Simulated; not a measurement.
**CaCo2: a trial structure relaxed**

Where does CaCo2 go from the start given, fluorite type (Fm-3m, No. 225)?

Computed with an electronic-structure code (DFT PBE, scalar-relativistic, plane waves, PAW, unless a step's input says otherwise).

### 1 The structure to begin with

It takes space group Fm-3m (No. 225, cubic). Conventional cell: a = 5.739 Å, b = 5.739 Å, c = 5.739 Å, α = 90.00°, β = 90.00°, γ = 90.00°. Ca (site symmetry m-3m) has 8 Co at 2.49 Å as nearest neighbours. Around Co (site symmetry -43m) lie 4 Ca at 2.49 Å.

Coordinates:

```
Ca Co
1.0
     0.00000    2.86956    2.86956
     2.86956    0.00000    2.86956
     2.86956    2.86956    0.00000
Ca Co
1 2
Direct
  0.00000 0.00000 0.00000
  0.25000 0.25000 0.25000
  0.75000 0.75000 0.75000
```

### 2 Probe: one point at the start

input.yaml reads:

```yaml
crystal:
  lattice:
    - [0.0, 2.8695552705, 2.8695552705]
    - [2.8695552705, 0.0, 2.8695552705]
    - [2.8695552705, 2.8695552705, 0.0]
  atoms:
    - { symbol: Ca, position: [0.0, 0.0, 0.0] }
    - { symbol: Co, position: [0.25, 0.25, 0.25], spin: 3.0 }
    - { symbol: Co, position: [0.75, 0.75, 0.75], spin: 3.0 }
basis:
  ecutwfc: 420
kpoints:
  mp_grid: { grid: [6, 6, 6] }
hamiltonian:
  xc: pbe
scf:
  occupations: { method: gaussian, width: 0.1 }
  lower_state_search: "off"
output:
  forces: true
  stress: true
  eigenvalues: true
  populations: true
magnetization:
  spin_polarized: true
```

The run is started by

```sh
> dft run input.yaml --threads 1 --pin off --max-ram 2560MiB --backend cpu --events-out ev --progress --plain --runs-dir out
```

What it wrote, shortened:

```text
Warning: RAYON_NUM_THREADS=1 ignored (pool sized by the plan → 1); use --threads N
[...]
Pseudopotentials: kind: paw
Pseudopotential: Ca, paw, valence charge 10, recommended cutoff 420 eV (normal), Ca.paw
Pseudopotential: Co, paw, valence charge 17, recommended cutoff 420 eV (normal), Co.paw
Functional definition: PBE
[...]
Crystal: 3 atoms, lattice volume = 47.258 Å³
Basis set: ecut = 420 eV, 941 PW (Γ), exchange–correlation on 60×60×60 points (8 copies of the dense FFT grid, shifted against one another)
Bands: 30, of which v1, the nominal top of the filled ones, is band 22 counted from 1 (21 counted from 0)
Symmetry: 48 space group operations
Space group: Fm-3m (ITA 225), of the structure as read, at distance tolerance 3.6e-5 Å
[...]
Free energy (F): -12064.392604 eV
[...]
E sigma→0 (E₀):  -12064.375718 eV
Entropy (-TS):   -0.033772 eV (-11.257 meV/atom)
Fermi energy:    12.475827 eV
[...]
--- Forces (eV/Å), atoms counted from 1 ---
  atom   1  Ca    -0.00000000     0.00000000     0.00000000
  atom   2  Co     0.00000000    -0.00000000     0.00000000
  atom   3  Co    -0.00000000     0.00000000    -0.00000000
[...]
--- Stress (GPa, compression-positive) ---
       14.208584       0.000000       0.000000
        0.000000      14.208584      -0.000000
        0.000000       0.000000      14.208584
  P = ⅓ Tr σ = 14.2086 GPa (142.086 kbar)
--- Band table (eV; the first three rows and the last of 32) ---
[...]
--- Löwdin populations: 3 sites ---
  site symbol       q [e]    m [muB]
     0     Ca      8.7250     0.0217
     1     Co     17.1464     1.1921
     2     Co     17.1464     1.1921
  spilling = 0.022322 (of n_electrons = 44.000000)
```

Run time: 2.6 s. Hardware: 1 thread of Intel Xeon 6975P-C (Granite Rapids), shared host; peak memory 0.35 GiB.

Site by site:

| atom | moment in the atom's sphere (μB) | Löwdin electrons |
| --- | --- | --- |
| Ca1 | -0.07 | 8.72 |
| Co2 | 1.19 | 17.15 |
| Co3 | 1.19 | 17.15 |

The Löwdin counts miss 0.98 of the 44 electrons, which the atomic orbitals do not span, so they are no charges.

Read-out: pressure 14.2 GPa, largest force 0.00 eV/Å, gap on this mesh none (metal). With stress or forces this large, a rough relaxation on a coarse mesh goes ahead of the careful one.

### 3 A loose first relaxation

Changes to input.yaml since step 2:

```diff
@@ -7,4 +7,4 @@
     - { symbol: Ca, position: [0.0, 0.0, 0.0] }
-    - { symbol: Co, position: [0.25, 0.25, 0.25], spin: 3.0 }
-    - { symbol: Co, position: [0.75, 0.75, 0.75], spin: 3.0 }
+    - { symbol: Co, position: [0.25, 0.25, 0.25], spin: 1.31 }
+    - { symbol: Co, position: [0.75, 0.75, 0.75], spin: 1.31 }
 basis:
@@ -25 +25,6 @@
   spin_polarized: true
+relax:
+  adjacent_minimum: "off"
+  f_tol: 0.04
+  max_steps: 70
+  cell: { stress_tol: 0.4 }
```

The run is started by

```sh
> dft run input.yaml --threads 1 --pin off --max-ram 2560MiB --backend cpu --events-out ev --progress --plain --runs-dir out
```

What it wrote:

```text
Warning: RAYON_NUM_THREADS=1 ignored (pool sized by the plan → 1); use --threads N
Engine: dft, x86_64-unknown-linux-gnu
[... 4 set-up lines as earlier in the session ...]
  parameter kappa = 0.804
  parameter beta = 0.06672455060314922
  exchange = pbe_x(kappa = kappa, mu = beta*pi^2/3)
  correlation = pbe_c(beta = beta)
Crystal: 3 atoms, lattice volume = 47.258 Å³
Basis set: ecut = 420 eV, 941 PW (Γ), exchange–correlation on 60×60×60 points (8 copies of the dense FFT grid, shifted against one another)
Bands: 28, of which v1, the nominal top of the filled ones, is band 22 counted from 1 (21 counted from 0)
[... 2 set-up lines as earlier in the session ...]
Magnetic group: BNS 225.116 (UNI 1618), of the structure as read, at distance tolerance 3.6e-5 Å
k-points: 16 of 216
Non-local potential: Ca, projectors of the file, l = 0: 3, l = 1: 2, l = 2: 2
Non-local potential: Co, projectors of the file, l = 0: 3, l = 1: 2, l = 2: 3, l = 3: 1
PAW form: soft (Blöchl's): semilocal exchange-correlation on the pseudo side does not see the compensation charge
PAW one-centre angular grid: Ca, 110 points (default); XC on 64 Gauss nodes
PAW one-centre angular grid: Co, 590 points (default); XC on 64 Gauss nodes
Initial density: superposition of atomic densities (chi_scale 0.1, normalization cell, long waves kept (reshape's long-wave potential 0.00 eV rms))
Starting moments: Σ|m| = 2.62 μB on 2 of 3 sites
Initial wavefunctions: pseudopotential atomic-orbital guess
Functional: x = pbe(κ = 0.804, μ = 0.2195149727645171), c = pbe(β = 0.06672455060314922)
SCF iter   1: F=—  HF=-12064.695644 eV  |F-HF|=—  |Δ(HF+E_count)|=         —  Δρ=4.07e-2 (↑2.72e-2 ↓4.07e-2)  dr2=1.77e0  dr2_m=5.84e-2  M=2.337 μB ∫|m|=2.598 μB  β_m=1.00  ethr=3.10e-3  ⟨swp⟩=6.6  Hψ=4169  notcnv=0
preconditioner: auto → Kerker (q_TF=auto, 2.696 Å⁻¹)  [metal: Δε(μ)=0.029 eV  Ē_g=8.789 eV  σ=0.100 eV  W_gap=0.16  n_scr=14 (ndim 8)  ℏωp=27.5 eV  f_vac=0.000  D(μ)=7.68/eV (n_scr^D=136)]
spin=Collinear: Kerker preconditioning applied to the charge; magnetization (m = ρ↑ − ρ↓) channel mixes plain (no charge-response kernel on spin).
SCF iter   2: F=—  HF=-12064.510869 eV  |F-HF|=—  |Δ(HF+E_count)|=   1.85e-1  Δρ=2.15e-2 (↑1.49e-2 ↓2.15e-2)  dr2=6.96e-1  dr2_m=1.02e-2  M=2.137 μB ∫|m|=2.510 μB  β_m=0.30  ethr=3.10e-3  ⟨swp⟩=2.1  Hψ=1319  notcnv=0  defer=27
SCF iter   3: F=—  HF=-12064.467805 eV  |F-HF|=—  |Δ(HF+E_count)|=   4.31e-2  Δρ=1.04e-2 (↑1.04e-2 ↓9.91e-3)  dr2=3.32e-1  dr2_m=3.01e-4  M=2.213 μB ∫|m|=2.585 μB  β_m=0.30  ethr=1.58e-3  ⟨swp⟩=2.6  Hψ=1203  notcnv=0  defer=27
SCF iter   4: F=—  HF=-12064.417358 eV  |F-HF|=—  |Δ(HF+E_count)|=   5.04e-2  Δρ=1.03e-2 (↑6.26e-3 ↓1.03e-2)  dr2=1.25e-1  dr2_m=2.89e-3  M=2.175 μB ∫|m|=2.522 μB  β_m=0.30  ethr=7.54e-4  ⟨swp⟩=2.8  Hψ=1682  notcnv=0  defer=28
SCF iter   5: F=—  HF=-12064.371058 eV  |F-HF|=—  |Δ(HF+E_count)|=   4.63e-2  Δρ=3.15e-3 (↑2.60e-3 ↓3.15e-3)  dr2=8.73e-3  dr2_m=2.18e-4  M=2.210 μB ∫|m|=2.562 μB  β_m=1.00  ethr=2.85e-4  ⟨swp⟩=2.0  Hψ=1321  notcnv=0  defer=28
SCF iter   6: F=—  HF=-12064.385817 eV  |F-HF|=—  |Δ(HF+E_count)|=   1.48e-2  Δρ=6.53e-3 (↑4.10e-3 ↓6.53e-3)  dr2=3.46e-2  dr2_m=7.00e-4  M=2.218 μB ∫|m|=2.599 μB  β_m=1.00  ethr=1.98e-5  ⟨swp⟩=2.0  Hψ=1796  notcnv=0  defer=28
SCF iter   7: F=—  HF=-12064.391894 eV  |F-HF|=—  |Δ(HF+E_count)|=   6.08e-3  Δρ=2.28e-3 (↑1.85e-3 ↓2.28e-3)  dr2=7.49e-3  dr2_m=2.31e-5  M=2.217 μB ∫|m|=2.605 μB  β_m=1.00  ethr=1.98e-5  ⟨swp⟩=2.0  Hψ=1732  notcnv=0  defer=28
SCF iter   8: F=—  HF=-12064.390901 eV  |F-HF|=—  |Δ(HF+E_count)|=   9.93e-4  Δρ=6.34e-4 (↑6.34e-4 ↓6.01e-4)  dr2=7.05e-4  dr2_m=3.31e-6  M=2.214 μB ∫|m|=2.603 μB  β_m=0.30  ethr=1.70e-5  ⟨swp⟩=1.0  Hψ=869  notcnv=0  defer=28
Mixer restart at iter 8: flushing history
spin-set hold released at iteration 8 (site moments contracting): the magnetisation degrees of freedom join the quasi-Newton model from the next iteration; the mixer history was flushed
SCF iter   9: F=—  HF=-12064.391496 eV  |F-HF|=—  |Δ(HF+E_count)|=   5.95e-4  Δρ=6.44e-4 (↑4.80e-4 ↓6.44e-4)  dr2=1.81e-4  dr2_m=6.06e-6  M=2.212 μB ∫|m|=2.602 μB  β_m=0.61  ethr=1.60e-6  ⟨swp⟩=2.0  Hψ=1155  notcnv=0  defer=28
SCF iter  10: F=—  HF=-12064.392453 eV  |F-HF|=—  |Δ(HF+E_count)|=   9.58e-4  Δρ=4.62e-4 (↑3.12e-4 ↓4.62e-4)  dr2=2.38e-4  dr2_m=4.07e-6  M=2.214 μB ∫|m|=2.605 μB  β_m=0.65  ethr=4.11e-7  ⟨swp⟩=2.0  Hψ=1640  notcnv=0  defer=28
SCF iter  11: F=—  HF=-12064.392715 eV  |F-HF|=—  |Δ(HF+E_count)|=   2.62e-4  Δρ=1.07e-3 (↑8.75e-4 ↓1.07e-3)  dr2=1.20e-3  dr2_m=5.01e-6  M=2.210 μB ∫|m|=2.601 μB  β_m=0.69  ethr=4.11e-7  ⟨swp⟩=2.0  Hψ=1585  notcnv=0  defer=28  recentre
SCF iter  12: F=—  HF=-12064.392608 eV  |F-HF|=—  |Δ(HF+E_count)|=   1.07e-4  Δρ=1.74e-4 (↑6.83e-5 ↓1.74e-4)  dr2=1.68e-5  dr2_m=1.67e-6  M=2.213 μB ∫|m|=2.606 μB  β_m=0.85  ethr=4.11e-7  ⟨swp⟩=2.0  Hψ=1467  notcnv=0  defer=27
SCF iter  13: F=—  HF=-12064.392604 eV  |F-HF|=—  |Δ(HF+E_count)|=   3.20e-6  Δρ=1.09e-4 (↑5.22e-5 ↓1.09e-4)  dr2=7.94e-6  dr2_m=4.25e-7  M=2.213 μB ∫|m|=2.606 μB  β_m=0.92  ethr=3.82e-8  ⟨swp⟩=1.6  Hψ=1079  notcnv=0  defer=26
SCF iter  14: F=—  HF=-12064.392604 eV  |F-HF|=—  |Δ(HF+E_count)|=   5.70e-8  Δρ=3.18e-5 (↑2.26e-5 ↓3.18e-5)  dr2=1.02e-6  dr2_m=1.18e-8  M=2.213 μB ∫|m|=2.606 μB  β_m=0.96  ethr=1.80e-8  ⟨swp⟩=2.1  Hψ=1120  notcnv=0  defer=26
SCF iter  15: F=—  HF=-12064.392604 eV  |F-HF|=—  |Δ(HF+E_count)|=   1.78e-8  Δρ=1.24e-5 (↑6.50e-6 ↓1.24e-5)  dr2=1.27e-7  dr2_m=4.59e-9  M=2.213 μB ∫|m|=2.606 μB  β_m=0.98  ethr=2.31e-9  ⟨swp⟩=1.1  Hψ=872  notcnv=0  defer=26
SCF iter  16: F=-12064.392604 eV  HF=-12064.392604 eV  |F-HF|=3.06e-9  |Δ(HF+E_count)|=   1.00e-8  Δρ=2.22e-6 (↑2.22e-6 ↓1.85e-6)  dr2=5.25e-9  dr2_m=3.06e-11  M=2.213 μB ∫|m|=2.606 μB  ethr=2.27e-10  ⟨swp⟩=7.7  Hψ=3062  notcnv=0
SCF 1 converged in 16 iterations: F = -12064.392604 eV  dr2 = 5.25e-9
relax step   1: F+E_penalty+E_count = -12064.39260445 eV  Δ(F+E_penalty+E_count) = +0.000e0 eV  max|allowed force component| = 5.551e-17 eV/Å  Δτ_max = 0.0000 Å  P = +14.209 GPa  Ω = 47.258 Å³  (16 SCF iters, dr2 threshold 1.00e-7 eV, accepted)
[... from here on, the SCF cycles and remarks between the steps are left out ...]
relax step   2: F+E_penalty+E_count = -12064.68803336 eV  Δ(F+E_penalty+E_count) = -2.954e-1 eV  max|allowed force component| = 2.405e-16 eV/Å  Δτ_max = 0.0000 Å  P = +7.019 GPa  Ω = 51.939 Å³  energy of the carried Pulay correction = -1.904e-3 eV  (10 SCF iters, dr2 threshold 3.00e-7 eV, accepted)
relax step   3: F+E_penalty+E_count = -12064.82254218 eV  Δ(F+E_penalty+E_count) = -1.345e-1 eV  max|allowed force component| = 1.419e-16 eV/Å  Δτ_max = 0.0000 Å  P = +0.770 GPa  Ω = 57.486 Å³  energy of the carried Pulay correction = -3.941e-3 eV  (10 SCF iters, dr2 threshold 3.00e-7 eV, accepted)
relax step   4: F+E_penalty+E_count = -12064.82393357 eV  Δ(F+E_penalty+E_count) = -1.391e-3 eV  max|allowed force component| = 1.588e-16 eV/Å  Δτ_max = 0.0000 Å  P = -0.075 GPa  Ω = 58.252 Å³  energy of the carried Pulay correction = -4.206e-3 eV  (8 SCF iters, dr2 threshold 3.00e-7 eV, accepted)
relax step   5: F+E_penalty+E_count = -12064.85315773 eV  Δ(F+E_penalty+E_count) = -2.922e-2 eV  max|allowed force component| = 1.557e-16 eV/Å  Δτ_max = 0.0000 Å  P = +1.186 GPa  Ω = 58.252 Å³  stress off target by 1.19e0 GPa  SCF on the basis re-selected at this cell (its energy is not comparable with the rows above)  (10 SCF iters)
relax step   6: F+E_penalty+E_count = -12064.85794662 eV  Δ(F+E_penalty+E_count) = -4.789e-3 eV  max|allowed force component| = 1.804e-16 eV/Å  Δτ_max = 0.0000 Å  P = +0.360 GPa  Ω = 59.347 Å³  energy of the carried Pulay correction = -4.526e-4 eV  (9 SCF iters, dr2 threshold 3.00e-7 eV, accepted)
relax step   7: F+E_penalty+E_count = -12064.85832450 eV  Δ(F+E_penalty+E_count) = -3.779e-4 eV  max|allowed force component| = 1.650e-16 eV/Å  Δτ_max = 0.0000 Å  P = +0.349 GPa  Ω = 59.347 Å³  stress off target by 3.49e-1 GPa  SCF on the basis re-selected at this cell (its energy is not comparable with the rows above)  (7 SCF iters)
basis re-selected at this cell: Δ(F+E_penalty+E_count) = -3.779e-4 eV, ΔP = -0.011 GPa vs the last step (what re-selecting the basis moved, of the pressure what is left beyond the Pulay correction that the steps carried, after the strain that the cell walked since its last selection, with what the two solves' SCF thresholds leave and, on support functions, any second-order correction that the steps lacked; it is no measure of the basis error at this ecutwfc). This SCF's stress stands 3.49e-1 GPa from its target on what of the cell is left free (relax.cell.stress_tol is 4.00e-1 GPa) and its largest allowed force component is 1.65e-16 eV/Å (relax.f_tol is 4.00e-2 eV/Å): within both
SCF converged after 7 iterations
Magnetization: 2.7264 μB (23.3632 up, 20.6368 down)
Absolute magnetization: 3.2846 μB (∫|ρ↑−ρ↓|, with the PAW one-centre terms)
Spin contamination: 0.1203 ħ² per cell (⟨S²⟩ above its minimum at these occupations)
Per-site moments (μB) at R_I (Å): [(-0.09087458936521388, 1.1059741438907986), (1.496737407655818, 1.1059741438907997), (1.4967374076558173, 1.1059741438907986)]
Free energy (F): -12064.858325 eV
Harris-Foulkes:  -12064.858325 eV  (|F-HF|=3.09e-9)
Internal energy: -12064.814139 eV  (E = F + TS)
E sigma→0 (E₀):  -12064.836232 eV
Entropy (-TS):   -0.044185 eV (-14.728 meV/atom)
Fermi energy:    9.359403 eV
--- Per-component energies (eV) ---
  E_band       = -887.831310
  E_kinetic    = 1186.886933
  E_local      = -8395.627433  (includes V_loc(G=0)·N_el)
  E_nonlocal   = 993.162453
  E_hartree    = 3485.448224
  E_xc         = -449.869894
  E_vxc        = -574.195204  (∫ρ·V_xc dr)
  E_paw        = -3903.747954  (= ΣΔE_a)
  E_vpaw       = -1068.954267  (= ΣTr[D̂ρ^β])
  E_aug_tail   = 0.000131  (compensation charges beyond the density's cutoff)
  E_ewald      = -4981.066599
  E_smearing   = -0.044185  (= −TS)
  E_closure    = -0.000000  (closes the sum)
  Σ components = -12064.858325   (vs F -12064.858325, Δ=0.00e0)
--- Forces (eV/Å), atoms counted from 1 ---
  atom   1  Ca     0.00000000    -0.00000000    -0.00000000
  atom   2  Co     0.00000000    -0.00000000    -0.00000000
  atom   3  Co    -0.00000000     0.00000000     0.00000000
  max |Σ_I F_I| component: 4.63e-17 eV/Å
--- Stress (GPa, compression-positive) ---
        0.348805      -0.000000       0.000000
       -0.000000       0.348805      -0.000000
        0.000000      -0.000000       0.348805
  P = ⅓ Tr σ = 0.3488 GPa (3.488 kbar)
--- Band table (eV; the first three rows and the last of 32) ---
  k-point 0 ↑: bands = ["-85.7919", "-85.7897", "-49.1121", "-49.1121", "-49.1121", "-49.1006", "-49.1006", "-49.1006", "-30.0322", "-11.1790", "-11.1790", "-11.1790", "4.1702", "6.9312", "6.9312", "7.4019", "7.4019", "7.4019", "8.0319", "8.0319", "8.0319", "8.5555", "8.5555", "11.3762", "11.3762", "11.3762", "14.7641", "14.7641"]
[... 3 lines left out ...]
--- Relaxed structure (5 steps of the walk, 5 accepted, 2 SCFs on fresh bases) ---
  F+E_penalty+E_count = -12064.85832450 eV   max|allowed force component| = 1.650e-16 eV/Å   (the final SCF, on the basis selected at the relaxed cell)
  cell:  # Å, volume = 59.3473 Å³
    - [1.4012273090462873e-33, 3.095924701537547, 3.095924701537547]
    - [3.095924701537547, 1.8789184371302486e-33, 3.095924701537547]
    - [3.095924701537547, 3.095924701537547, -2.866146768503769e-34]
  atoms:
    - { symbol: Ca, position: [4.320590770441071e-34, -7.42936535931291e-34, -3.3091903419775193e-34] }
    - { symbol: Co, position: [0.25, 0.25, 0.25] }
    - { symbol: Co, position: [0.7500000000000001, 0.7500000000000001, 0.7500000000000001] }
--- Löwdin populations: 3 sites ---
  site symbol       q [e]    m [muB]
     0     Ca      8.7944    -0.0192
     1     Co     17.1470     1.4874
     2     Co     17.1470     1.4874
  spilling = 0.020717 (of n_electrons = 44.000000)
```

Wall time 16 s (1 thread of Intel Xeon 6975P-C (Granite Rapids), shared host); peak memory 0.37 GiB.

Relaxation path:

| step | E - E(step 1) (eV/cell) | largest force component (eV/Å) | pressure (GPa) | volume (Å³) |
| --- | --- | --- | --- | --- |
| 1 | 0.0000 | 0.0000 | 14.21 | 47.26 |
| 2 | -0.2954 | 0.0000 | 7.02 | 51.94 |
| 3 | -0.4299 | 0.0000 | 0.77 | 57.49 |
| 4 | -0.4313 | 0.0000 | -0.07 | 58.25 |
| 5 | -0.4606 | 0.0000 | 1.19 | 58.25 |
| 6 | -0.4653 | 0.0000 | 0.36 | 59.35 |
| 7 | -0.4657 | 0.0000 | 0.35 | 59.35 |

Step 1 is the start. Steps 5, 7 each repeat the geometry before them on a plane-wave basis chosen anew, so the energy can jump there without any move.

Lengths and angles in the start's conventional setting:

|  | before | after | change |
| --- | --- | --- | --- |
| a (Å) | 5.739 | 6.192 | +7.9 % |
| b (Å) | 5.739 | 6.192 | +7.9 % |
| c (Å) | 5.739 | 6.192 | +7.9 % |
| volume (Å³/atom) | 15.75 | 19.78 | +25.6 % |
| shortest distance (Å) | 2.485 | 2.681 | +7.9 % |
| space group (0.01 Å) | Fm-3m | Fm-3m | same |

The run keeps the 48 symmetry operations of the start, so it could not have lowered the symmetry.

Site by site:

| atom | moment in the atom's sphere (μB) | Löwdin electrons |
| --- | --- | --- |
| Ca1 | -0.09 | 8.79 |
| Co2 | 1.50 | 17.15 |
| Co3 | 1.50 | 17.15 |

The Löwdin counts miss 0.91 of the 44 electrons, which the atomic orbitals do not span, so they are no charges.

(Part 1 of 4 ends here.)
